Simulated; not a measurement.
# EuV: from a guess to a relaxed structure, part 3 of 3

The task: take a trial cell of EuV to zero force and stress.

DFT PBE, scalar-relativistic, plane waves, PAW. Earlier steps stand in the parts before.

## Step 4: Final relaxation

The end of the coarse run is made exact in the group found at a tolerance of 0.06 Å and reduced to its primitive cell.

File input.yaml:

```yaml
crystal:
  lattice:
    - [0.0, 3.0440657569, 3.0440657569]
    - [3.0440657569, 0.0, 3.0440657569]
    - [3.0440657569, 3.0440657569, 0.0]
  atoms:
    - { symbol: Eu, position: [0.0, 0.0, 0.0], spin: 7.46 }
    - { symbol: V, position: [0.5, 0.5, 0.5], spin: 3.03 }
basis:
  ecutwfc: 420
kpoints:
  mp_grid: { grid: [16, 16, 16] }
hamiltonian:
  xc: pbe
scf:
  occupations: { method: gaussian, width: 0.1 }
output:
  forces: true
  stress: true
  eigenvalues: true
  populations: true
magnetization:
  spin_polarized: true
relax:
  adjacent_minimum: "off"
  f_tol: 0.01
  max_steps: 80
  cell: { stress_tol: 0.05 }
```

Command:

```bash
$ dft run input.yaml --threads 1 --pin off --max-ram 2560MiB --backend cpu --events-out ev --progress --plain --runs-dir out
```

Log:

```text
Warning: where an SCF of this run starts from atoms to list the orders of its open shells, Eu (site 0, from 0) starts with 6.32 μB on its 4f shell and 0.68 μB on its 5d shell, in the place of the 7.46 μB that the deck gives it: its open shells can hold no more by Hund's first rule. To start from spheres of the given moment, type scf.initial_density.shell_occupations: []
Warning: where an SCF of this run starts from atoms to list the orders of its open shells, V (site 1, from 0) starts with 3.00 μB on its 3d shell, in the place of the 3.03 μB that the deck gives it: its open shells can hold no more by Hund's first rule. To start from spheres of the given moment, type scf.initial_density.shell_occupations: []
Warning: RAYON_NUM_THREADS=1 ignored (pool sized by the plan → 1); use --threads N
Eu: projections on atomic orbitals take those of the free atom [Kr 4d10] 4f7 5s2 5p6 5d0 6s2, of charge +0.00 (hamiltonian.pseudopotentials.projection_atoms); the dataset's partial waves leave at most 1.0e-3 of an orbital's norm unspanned inside its sphere
Engine: dft, aarch64-unknown-linux-gnu
Pseudopotentials: kind: paw
Pseudopotential: Eu, paw, valence charge 17, recommended cutoff 420 eV (normal), Eu.paw
Pseudopotential: V, paw, valence charge 13, recommended cutoff 420 eV (normal), V.paw
Functional definition: PBE
  parameter kappa = 0.804
  parameter beta = 0.06672455060314922
  exchange = pbe_x(kappa = kappa, mu = beta*pi^2/3)
  correlation = pbe_c(beta = beta)
Crystal: 2 atoms, lattice volume = 56.415 Å³
Basis set: ecut = 420 eV, 1067 PW (Γ), exchange–correlation on 60×60×60 points (8 copies of the dense FFT grid, shifted against one another)
Bands: 25, of which v1, the nominal top of the filled ones, is band 15 counted from 1 (14 counted from 0)
Symmetry: 48 space group operations
Space group: Fm-3m (ITA 225), of the structure as read, at distance tolerance 3.8e-5 Å
Magnetic group: BNS 225.116 (UNI 1618), of the structure as read, at distance tolerance 3.8e-5 Å
k-points: 145 of 4096
Non-local potential: Eu, projectors of the file, l = 0: 3, l = 1: 2, l = 2: 2, l = 3: 3
Non-local potential: V, projectors of the file, l = 0: 3, l = 1: 2, l = 2: 3, l = 3: 1
PAW form: soft (Blöchl's): semilocal exchange-correlation on the pseudo side does not see the compensation charge
PAW one-centre angular grid: Eu, 590 points (default); XC on 64 Gauss nodes
PAW one-centre angular grid: V, 590 points (default); XC on 64 Gauss nodes
Initial density: superposition of atomic densities (chi_scale 0.1, normalization cell)
Starting moments: Σ|m| = 10.49 μB on 2 of 2 sites
Initial wavefunctions: pseudopotential atomic-orbital guess
Functional: x = pbe(κ = 0.804, μ = 0.2195149727645171), c = pbe(β = 0.06672455060314922)
iter 1 solved again at ethr=1.71e-4 eV; its pass at ethr=3.10e-3 eV (dr2=5.13e-2 eV) is discarded
SCF iter   1: F=—  HF=-11675.441009 eV  |F-HF|=—  |Δ(HF+E_count)|=         —  Δρ=2.97e-2 (↑2.97e-2 ↓2.07e-2)  dr2=5.17e-2  dr2_m=3.14e-1  M=10.033 μB ∫|m|=10.033 μB  β_m=0.30  ethr=1.71e-4  ⟨swp⟩=1.0  Hψ=34891  notcnv=0
Mixer restart at iter 1: flushing history
preconditioner: auto → Kerker (q_TF=auto, 2.456 Å⁻¹)  [metal: Δε(μ)=0.005 eV  Ē_g=9.387 eV  σ=0.100 eV  W_gap=0.03  n_scr=14 (ndim 8)  ℏωp=22.1 eV  f_vac=0.000  D(μ)=6.90/eV (n_scr^D=112)]
spin=Collinear: Kerker preconditioning applied to the charge; magnetization (m = ρ↑ − ρ↓) channel mixes plain (no charge-response kernel on spin).
SCF iter   2: F=—  HF=-11675.928883 eV  |F-HF|=—  |Δ(HF+E_count)|=         —  Δρ=3.51e-2 (↑3.51e-2 ↓1.85e-2)  dr2=2.02e-1  dr2_m=3.60e-1  M=9.766 μB ∫|m|=9.767 μB  β_m=1.00  ethr=1.71e-4  ⟨swp⟩=2.3  Hψ=13290  notcnv=0
Mixer restart at iter 2: flushing history
SCF iter   3: F=—  HF=-11676.218151 eV  |F-HF|=—  |Δ(HF+E_count)|=   2.89e-1  Δρ=4.91e-2 (↑4.91e-2 ↓6.82e-3)  dr2=1.37e0  dr2_m=3.73e-1  M=10.274 μB ∫|m|=10.279 μB  β_m=0.30  ethr=1.67e-4  ⟨swp⟩=3.1  Hψ=18275  notcnv=0
SCF iter   4: F=—  HF=-11676.311151 eV  |F-HF|=—  |Δ(HF+E_count)|=   9.30e-2  Δρ=1.91e-2 (↑1.91e-2 ↓2.19e-3)  dr2=2.85e-1  dr2_m=5.00e-2  M=10.123 μB ∫|m|=10.134 μB  β_m=0.39  ethr=1.67e-4  ⟨swp⟩=2.7  Hψ=16994  notcnv=0  defer=163
SCF iter   5: F=—  HF=-11676.385445 eV  |F-HF|=—  |Δ(HF+E_count)|=   7.43e-2  Δρ=5.93e-3 (↑5.93e-3 ↓2.10e-3)  dr2=4.01e-2  dr2_m=3.42e-3  M=10.083 μB ∫|m|=10.099 μB  β_m=0.69  ethr=1.67e-4  ⟨swp⟩=2.1  Hψ=14163  notcnv=0  defer=176
SCF iter   6: F=—  HF=-11676.411658 eV  |F-HF|=—  |Δ(HF+E_count)|=   2.62e-2  Δρ=5.98e-3 (↑5.98e-3 ↓1.17e-3)  dr2=1.92e-2  dr2_m=5.56e-3  M=10.097 μB ∫|m|=10.122 μB  β_m=0.73  ethr=1.34e-4  ⟨swp⟩=2.0  Hψ=13032  notcnv=0  defer=182
SCF iter   7: F=—  HF=-11676.421635 eV  |F-HF|=—  |Δ(HF+E_count)|=   9.98e-3  Δρ=3.97e-3 (↑3.97e-3 ↓6.26e-4)  dr2=1.15e-2  dr2_m=2.39e-3  M=10.097 μB ∫|m|=10.124 μB  β_m=0.87  ethr=6.42e-5  ⟨swp⟩=2.0  Hψ=12494  notcnv=0  defer=185
SCF iter   8: F=—  HF=-11676.422359 eV  |F-HF|=—  |Δ(HF+E_count)|=   7.23e-4  Δρ=2.29e-3 (↑2.29e-3 ↓3.64e-4)  dr2=2.83e-3  dr2_m=7.42e-4  M=10.118 μB ∫|m|=10.144 μB  β_m=0.92  ethr=3.83e-5  ⟨swp⟩=2.5  Hψ=12988  notcnv=0  defer=185
SCF iter   9: F=—  HF=-11676.423411 eV  |F-HF|=—  |Δ(HF+E_count)|=   1.05e-3  Δρ=5.74e-4 (↑5.74e-4 ↓1.39e-4)  dr2=2.05e-4  dr2_m=4.01e-5  M=10.120 μB ∫|m|=10.147 μB  β_m=0.96  ethr=9.43e-6  ⟨swp⟩=2.0  Hψ=13705  notcnv=0  defer=184
SCF iter  10: F=—  HF=-11676.423419 eV  |F-HF|=—  |Δ(HF+E_count)|=   7.21e-6  Δρ=1.41e-4 (↑1.41e-4 ↓4.26e-5)  dr2=1.33e-5  dr2_m=2.96e-6  M=10.116 μB ∫|m|=10.143 μB  β_m=0.98  ethr=6.85e-7  ⟨swp⟩=2.0  Hψ=11084  notcnv=0  defer=184
SCF iter  11: F=—  HF=-11676.420936 eV  |F-HF|=—  |Δ(HF+E_count)|=   2.48e-3  Δρ=4.01e-5 (↑4.01e-5 ↓1.18e-5)  dr2=1.86e-6  dr2_m=1.51e-7  M=10.117 μB ∫|m|=10.144 μB  β_m=0.99  ethr=4.44e-8  ⟨swp⟩=2.5  Hψ=11444  notcnv=0  defer=184
SCF iter  12: F=—  HF=-11680.085115 eV  |F-HF|=—  |Δ(HF+E_count)|=         —  Δρ=1.76e-1 (↑1.76e-1 ↓1.69e-1)  dr2=4.02e-2  dr2_m=1.54e1  M=4.722 μB ∫|m|=8.458 μB  β_m=1.00  ethr=6.21e-9  ⟨swp⟩=2.1  Hψ=9032  notcnv=0  defer=184
Mixer restart at iter 12: flushing history
SCF iter  13: F=—  HF=-11676.225860 eV  |F-HF|=—  |Δ(HF+E_count)|=    3.86e0  Δρ=3.55e-2 (↑1.74e-2 ↓3.55e-2)  dr2=2.42e-1  dr2_m=3.49e-1  M=3.878 μB ∫|m|=9.290 μB  β_m=0.99  ethr=1.67e-4  ⟨swp⟩=3.4  Hψ=19662  notcnv=0  defer=187
SCF iter  14: F=—  HF=-11676.250451 eV  |F-HF|=—  |Δ(HF+E_count)|=   2.46e-2  Δρ=1.77e-2 (↑3.84e-3 ↓1.77e-2)  dr2=1.84e-1  dr2_m=3.10e-2  M=3.910 μB ∫|m|=9.235 μB  β_m=0.84  ethr=1.67e-4  ⟨swp⟩=2.8  Hψ=17212  notcnv=0  defer=436
SCF iter  15: F=—  HF=-11676.243351 eV  |F-HF|=—  |Δ(HF+E_count)|=   7.10e-3  Δρ=2.61e-3 (↑2.03e-3 ↓2.61e-3)  dr2=1.68e-3  dr2_m=2.37e-3  M=3.777 μB ∫|m|=9.402 μB  β_m=0.87  ethr=1.67e-4  ⟨swp⟩=2.3  Hψ=14270  notcnv=0  defer=436
SCF iter  16: F=—  HF=-11676.245578 eV  |F-HF|=—  |Δ(HF+E_count)|=         —  Δρ=8.90e-4 (↑8.90e-4 ↓3.65e-4)  dr2=4.76e-4  dr2_m=1.52e-4  M=3.779 μB ∫|m|=9.412 μB  ethr=5.61e-6  ⟨swp⟩=2.0  Hψ=12874  notcnv=0  defer=436
Mixer restart at iter 16: flushing history
SCF iter  17: F=—  HF=-11676.420936 eV  |F-HF|=—  |Δ(HF+E_count)|=         —  Δρ=4.27e-5 (↑4.27e-5 ↓3.68e-6)  dr2=1.45e-6  dr2_m=2.35e-7  M=10.117 μB ∫|m|=10.144 μB  β_m=0.87  ethr=6.21e-9  ⟨swp⟩=3.4  Hψ=19009  notcnv=0  defer=157
SCF iter  18: F=—  HF=-11676.420936 eV  |F-HF|=—  |Δ(HF+E_count)|=   2.30e-9  Δρ=4.81e-5 (↑4.81e-5 ↓8.05e-6)  dr2=1.01e-6  dr2_m=3.55e-7  M=10.116 μB ∫|m|=10.143 μB  β_m=0.64  ethr=4.83e-9  ⟨swp⟩=2.2  Hψ=13293  notcnv=0  defer=157
SCF iter  19: F=—  HF=-11676.420936 eV  |F-HF|=—  |Δ(HF+E_count)|=   8.62e-8  Δρ=2.18e-5 (↑2.18e-5 ↓4.07e-6)  dr2=1.98e-7  dr2_m=7.70e-8  M=10.116 μB ∫|m|=10.143 μB  β_m=0.82  ethr=3.38e-9  ⟨swp⟩=1.6  Hψ=8978  notcnv=0  defer=157
SCF iter  20: F=—  HF=-11676.420936 eV  |F-HF|=—  |Δ(HF+E_count)|=   3.95e-8  Δρ=9.85e-6 (↑9.85e-6 ↓1.19e-6)  dr2=5.49e-8  dr2_m=1.43e-8  M=10.116 μB ∫|m|=10.143 μB  β_m=0.74  ethr=6.59e-10  ⟨swp⟩=2.3  Hψ=10231  notcnv=0  defer=157
SCF iter  21: F=—  HF=-11676.420936 eV  |F-HF|=—  |Δ(HF+E_count)|=   5.82e-9  Δρ=4.86e-6 (↑4.86e-6 ↓6.82e-7)  dr2=1.56e-8  dr2_m=3.50e-9  M=10.116 μB ∫|m|=10.143 μB  β_m=0.87  ethr=1.83e-10  ⟨swp⟩=1.5  Hψ=8750  notcnv=0  defer=157
SCF iter  22: F=-11676.420936 eV  HF=-11676.420936 eV  |F-HF|=6.47e-8  |Δ(HF+E_count)|=   7.75e-9  Δρ=9.72e-6 (↑9.72e-6 ↓5.24e-7)  dr2=6.32e-8  dr2_m=1.18e-8  M=10.116 μB ∫|m|=10.144 μB  ethr=5.22e-11  ⟨swp⟩=4.7  Hψ=23748  notcnv=0
SCF 1 converged in 22 iterations: F = -11676.420936 eV  dr2 = 6.32e-8
relax step   1: F+E_penalty+E_count = -11676.42093600 eV  Δ(F+E_penalty+E_count) = +0.000e0 eV  max|allowed force component| = 2.230e-28 eV/Å  Δτ_max = 0.0000 Å  P = +0.239 GPa  Ω = 56.415 Å³  (22 SCF iters, dr2 threshold 1.00e-7 eV, accepted)
[... 16 lines left out ...]
relax step   2: F+E_penalty+E_count = -11676.42118881 eV  Δ(F+E_penalty+E_count) = -2.528e-4 eV  max|allowed force component| = 1.236e-29 eV/Å  Δτ_max = 0.0000 Å  P = +0.077 GPa  Ω = 56.795 Å³  energy of the carried Pulay correction = -1.184e-4 eV  (8 SCF iters, dr2 threshold 1.42e-7 eV, accepted)
[... 14 lines left out ...]
relax step   3: F+E_penalty+E_count = -11676.42117785 eV  Δ(F+E_penalty+E_count) = +1.096e-5 eV  max|allowed force component| = 1.706e-29 eV/Å  Δτ_max = 0.0000 Å  P = +0.003 GPa  Ω = 56.977 Å³  energy of the carried Pulay correction = -1.749e-4 eV  (8 SCF iters, dr2 threshold 1.48e-8 eV, accepted)
[... 27 lines left out ...]
relax step   4: F+E_penalty+E_count = -11676.42135506 eV  Δ(F+E_penalty+E_count) = -1.772e-4 eV  max|allowed force component| = 2.153e-29 eV/Å  Δτ_max = 0.0000 Å  P = +0.003 GPa  Ω = 56.977 Å³  stress off target by 2.90e-3 GPa  SCF on the basis re-selected at this cell (its energy is not comparable with the rows above)  (20 SCF iters)
basis re-selected at this cell: Δ(F+E_penalty+E_count) = -1.772e-4 eV, ΔP = -0.001 GPa vs the last step (what re-selecting the basis moved, of the pressure what is left beyond the Pulay correction that the steps carried, after the strain that the cell walked since its last selection, with what the two solves' SCF thresholds leave and, on support functions, any second-order correction that the steps lacked; it is no measure of the basis error at this ecutwfc). This SCF's stress stands 2.90e-3 GPa from its target on what of the cell is left free (relax.cell.stress_tol is 5.00e-2 GPa) and its largest allowed force component is 2.15e-29 eV/Å (relax.f_tol is 1.00e-2 eV/Å): within both
SCF converged after 20 iterations
Magnetization: 10.1451 μB (20.0726 up, 9.9274 down)
Absolute magnetization: 10.1710 μB (∫|ρ↑−ρ↓|, with the PAW one-centre terms)
Spin contamination: 0.0399 ħ² per cell (⟨S²⟩ above its minimum at these occupations)
Per-site moments (μB) at R_I (Å): [(6.775656654576804, 1.2598368312863382), (2.7319547735928182, 1.2598368312863382)]
Free energy (F): -11676.421355 eV
Harris-Foulkes:  -11676.421355 eV  (|F-HF|=7.28e-12)
Internal energy: -11676.393572 eV  (E = F + TS)
E sigma→0 (E₀):  -11676.407463 eV
Entropy (-TS):   -0.027783 eV (-13.892 meV/atom)
Fermi energy:    10.234497 eV
--- Per-component energies (eV) ---
  E_band       = -249.222115
  E_kinetic    = 690.189233
  E_local      = -3303.759094  (includes V_loc(G=0)·N_el)
  E_nonlocal   = 422.196553
  E_hartree    = 1363.050002
  E_xc         = -307.553797
  E_vxc        = -367.860767  (∫ρ·V_xc dr)
  E_paw        = -7497.681563  (= ΣΔE_a)
  E_vpaw       = -416.088298  (= ΣTr[D̂ρ^β])
  E_aug_tail   = 0.000276  (compensation charges beyond the density's cutoff)
  E_ewald      = -3042.835183
  E_smearing   = -0.027783  (= −TS)
  E_closure    = -0.000000  (closes the sum)
  Σ components = -11676.421355   (vs F -11676.421355, Δ=0.00e0)
--- Forces (eV/Å), atoms counted from 1 ---
  atom   1  Eu    -0.00000000     0.00000000     0.00000000
  atom   2  V      0.00000000     0.00000000     0.00000000
  max |Σ_I F_I| component: 4.11e-29 eV/Å
--- Stress (GPa, compression-positive) ---
        0.002904       0.000000       0.000000
        0.000000       0.002904       0.000000
       -0.000000       0.000000       0.002904
  P = ⅓ Tr σ = 0.0029 GPa (0.029 kbar)
--- Band table (eV; the first three rows and the last of 290) ---
  k-point 0 ↑: bands = ["-54.5467", "-30.9780", "-28.4418", "-28.4418", "-28.4418", "-9.6349", "-9.6349", "-9.6349", "5.3811", "8.6237", "8.6237", "9.0222", "9.0222", "9.0222", "9.6370", "9.6370", "9.6370", "9.6610", "9.7910", "9.7910", "9.7910", "13.9755", "13.9755", "13.9755", "15.3184"]
  k-point 1 ↑: bands = ["-54.5467", "-30.9779", "-28.4418", "-28.4418", "-28.4416", "-9.6423", "-9.6364", "-9.6364", "5.4478", "8.6475", "8.6475", "9.0103", "9.0422", "9.0422", "9.6362", "9.6407", "9.6407", "9.6705", "9.7912", "9.7989", "9.7989", "13.8405", "13.9466", "13.9466", "15.0889"]
  k-point 2 ↑: bands = ["-54.5467", "-30.9778", "-28.4419", "-28.4419", "-28.4411", "-9.6633", "-9.6408", "-9.6408", "5.6449", "8.7170", "8.7170", "8.9812", "9.0977", "9.0977", "9.6322", "9.6530", "9.6530", "9.6953", "9.7916", "9.8242", "9.8242", "13.4841", "13.8088", "13.8088", "14.6783"]
[... 1 line left out ...]
--- Relaxed structure (3 steps of the walk, 3 accepted, 1 SCFs on fresh bases) ---
  F+E_penalty+E_count = -11676.42135506 eV   max|allowed force component| = 2.153e-29 eV/Å   (the final SCF, on the basis selected at the relaxed cell)
  cell:  # Å, volume = 56.9772 Å³
    - [-8.534748155100114e-34, 3.0541498940274865, 3.0541498940274865]
    - [3.0541498940274865, -6.273676815502696e-34, 3.0541498940274865]
    - [3.0541498940274865, 3.0541498940274865, 4.553988754400433e-34]
  atoms:
    - { symbol: Eu, position: [-6.326834234907667e-35, 4.7451256761936976e-35, 4.7451256761879426e-35] }
    - { symbol: V, position: [0.5, 0.5, 0.5] }
--- Löwdin populations: 2 sites ---
  site symbol       q [e]    m [muB]
     0     Eu     17.4428     7.1389
     1      V     12.4697     2.9783
  spilling = 0.002916 (of n_electrons = 30.000000)
```

Run time: 4.3 min. Hardware: 1 thread of Arm Neoverse N1, shared host; peak memory 0.72 GiB.

Step by step:

| step | E - E(step 1) (eV/cell) | largest force component (eV/Å) | pressure (GPa) | volume (Å³) |
| --- | --- | --- | --- | --- |
| 1 | 0.0000 | 0.0000 | 0.24 | 56.41 |
| 2 | -0.0003 | 0.0000 | 0.08 | 56.79 |
| 3 | -0.0002 | 0.0000 | 0.00 | 56.98 |
| 4 | -0.0004 | 0.0000 | 0.00 | 56.98 |

Step 1 is the start. Step 4 repeats the geometry before it on a plane-wave basis chosen anew for that cell, so its energy need not be comparable with the rows above.

Lengths and angles in the start's conventional setting:

|  | before | after | change |
| --- | --- | --- | --- |
| a (Å) | 6.088 | 6.108 | +0.3 % |
| b (Å) | 6.088 | 6.108 | +0.3 % |
| c (Å) | 6.088 | 6.108 | +0.3 % |
| volume (Å³/atom) | 28.21 | 28.49 | +1.0 % |
| shortest distance (Å) | 3.044 | 3.054 | +0.3 % |
| space group (0.01 Å) | Fm-3m | Fm-3m | same |

The run keeps the 48 symmetry operations of the start, so it could not have lowered the symmetry.

Per atom:

```
atom  moment in the atom's sphere (μB)  Löwdin electrons
 Eu1                              6.78             17.44
  V2                              2.73             12.47
```

## Step 5: Outcome

What follows sums up all 3 parts. Changes of volume or cell count from the first structure of part 1.

```
                              quantity                                                                      value
symmetry at the end (tolerance 0.05 Å)                                                space group Fm-3m (No. 225)
                     conventional cell  a = 6.108 Å, b = 6.108 Å, c = 6.108 Å, α = 90.00°, β = 90.00°, γ = 90.00°
                                volume                                                              28.49 Å³/atom
              energy over the elements                                                              +1.24 eV/atom
                       gap on the mesh                                                               none (metal)
                          total moment                                                              10.15 μB/cell
```

**Reading.** The space group Fm-3m (No. 225) is kept, and the volume per atom grows by 16.5 % from the first guess. The formation energy is positive, so the separate elements lie lower. No finished test with a distortion of lower symmetry is shown, so the end may be a saddle point. Spin-orbit coupling is left out for Eu. The open f shell has no Hubbard U here, which places its levels poorly. 
